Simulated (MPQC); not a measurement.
# B3PW91/6-311G(d,p) run of HI (hydrogen iodide)

Aim: the energy change on altering one bond length of HI (hydrogen iodide) at B3PW91/6-311G**, from 2 runs. 

Program for the calculation: MPQC 2.3.1.

3 further runs of the same task are left out: 1 that didn't finish, 2 set aside as unsound or not needed.

## Step 1: The system as given

The species is HI (2 atoms), meant as a singlet with charge 0. As SMILES, `I`. The coordinates come from a PBE0-D4/def2-TZVP relaxation.

Bond lengths: I1–H2 1.610 Å.

## Step 2: The energy at B3PW91/6-311G(d,p)

Input file run.in:

```
molecule<Molecule>: (
    symmetry = c1
    unit = bohr
    { atoms geometry } = {
        I  [ -1.29238370     0.46449468    -0.65422318 ]
        H  [ 1.29238370    -0.46449468     0.65422318 ]
    }
)
basis<GaussianBasisSet>: (
    name = "6-311G**"
    molecule = $:molecule
    basisdir = "."
    puream = yes
)
mpqc: (
    checkpoint = no
    savestate = no
    restart = no
    do_energy = yes
    do_gradient = no
    optimize = no
    mole<CLKS>: (
        molecule = $:molecule
        basis = $:basis
        total_charge = 0
        memory = 1000000000
        print_evals = yes
        maxiter = 100
        functional<StdDenFunctional>: ( name = "B3PW91" )
        integrator<RadialAngularIntegrator>: ( grid = xfine )
    )
)
```

The basis set 6-311G** is read from a file made from the Basis Set Exchange's data (not shown).

Launch:

```bash
mpqc run.in > run.out
```

The program printed:

```text
MPQC: Massively Parallel Quantum Chemistry
[...]
  CLSCF::init: total charge = 0
[...]
  nbasis = 68
[...]
  WARNING: BeckeIntegrationWeight usually uses the atomic maximum
           probability radius, however this is not available for
[...]
  Integrated electron density error = 0.000037796168
  iter     1 energy = -6774.5791701276 delta = 1.76049e-01
[...]
  Integrated electron density error = -0.000001642506
  iter     8 energy = -6920.2294688229 delta = 1.61154e-03
  Integrated electron density error = -0.000000076646
  iter     9 energy = -6920.2298076724 delta = 5.82516e-04
  Integrated electron density error = -0.000000003492
  iter    10 energy = -6920.2298083590 delta = 2.65706e-05
  Integrated electron density error = -0.000000003493
  iter    11 energy = -6920.2298083845 delta = 5.96873e-06
[...]
  LUMO is    28   A =  -0.036742
  total scf energy = -6920.2298083845
Value of the MolecularEnergy: -6920.2298083845
[...]
        symmetry = c1
[...]
```

Run time: 10 s. Hardware: 1 thread of Arm Neoverse V1, shared host; peak memory 0.29 GiB.

## Step 3: The distorted shape

Input file mol.in:

```
% HI
molecule<Molecule>: (
   symmetry = c1
   unit = bohr
   { atoms geometry } = {
      I  [ -3.36015793     1.20767105    -1.70095949 ]
      H  [ 1.29238370    -0.46449468     0.65422318 ]
   }
)
basis<GaussianBasisSet>: (
   name = "6-311G**"
   molecule = $:molecule
   basisdir = "."
   puream = yes
)
mpqc: (
   checkpoint = no
   savestate = no
   restart = no
   do_energy = yes
   do_gradient = no
   optimize = no
   mole<CLKS>: (
      molecule = $:molecule
      basis = $:basis
      total_charge = 0
      memory = 1000000000
      print_evals = yes
      maxiter = 100
      functional<StdDenFunctional>: ( name = "B3PW91" )
      integrator<RadialAngularIntegrator>: ( grid = xfine )
   )
)
```

The basis set 6-311G** is read from a file made from the Basis Set Exchange's data (not shown).

Launch:

```bash
mpqc -o mol.out mol.in
```

The program printed:

```text
MPQC: Massively Parallel Quantum Chemistry
[...]
  CLSCF::init: total charge = 0
[...]
  nbasis = 68
[...]
  WARNING: BeckeIntegrationWeight usually uses the atomic maximum
           probability radius, however this is not available for
[...]
  Integrated electron density error = -0.000012836752
  iter     1 energy = -6761.4698054148 delta = 1.81764e-01
[...]
  Integrated electron density error = -0.000001230101
  iter    12 energy = -6920.0987772652 delta = 1.87471e-03
  Integrated electron density error = -0.000001133317
  iter    13 energy = -6920.0994525314 delta = 9.14614e-04
  Integrated electron density error = -0.000001155747
  iter    14 energy = -6920.0994875992 delta = 1.97112e-04
  Integrated electron density error = 0.000000012221
  iter    15 energy = -6920.0994892700 delta = 3.20787e-05
[...]
  LUMO is    28   A =  -0.216396
  total scf energy = -6920.0994892700
Value of the MolecularEnergy: -6920.0994892700
[...]
        symmetry = c1
[...]
```

Wall time 9.3 s (1 thread of Arm Neoverse V1, shared host); peak memory 0.32 GiB.

## Step 4: Outcome

Level: B3PW91/6-311G**.

| quantity | value |
| --- | --- |
| first shape: total energy | -6920.22981 Eh |
| first shape: HOMO energy | -7.78 eV |
| first shape: LUMO energy | -1.00 eV |
| first shape: HOMO–LUMO gap | 6.78 eV |
| distorted shape: total energy | -6920.09949 Eh |
| distorted shape: HOMO energy | -7.73 eV |
| distorted shape: LUMO energy | -5.89 eV |
| distorted shape: HOMO–LUMO gap | 1.85 eV |
| energy change with the I1–H2 bond stretched from 1.610 to 2.898 Å | 3.546 eV |

**Reading.** One bond (distorted shape) is far stretched, which a spin-restricted single reference describes badly; a broken-symmetry solution may lie lower. With the I1–H2 bond stretched from 1.610 to 2.898 Å the energy rises by 3.55 eV (342 kJ/mol). The first shape isn't relaxed at this level, so the change isn't measured from a minimum. A restricted reference can't describe the breaking bond well at this length. Relativity is left out (first shape) although the molecule holds a heavy atom. Relativity is left out (distorted shape) although the molecule holds a heavy atom.
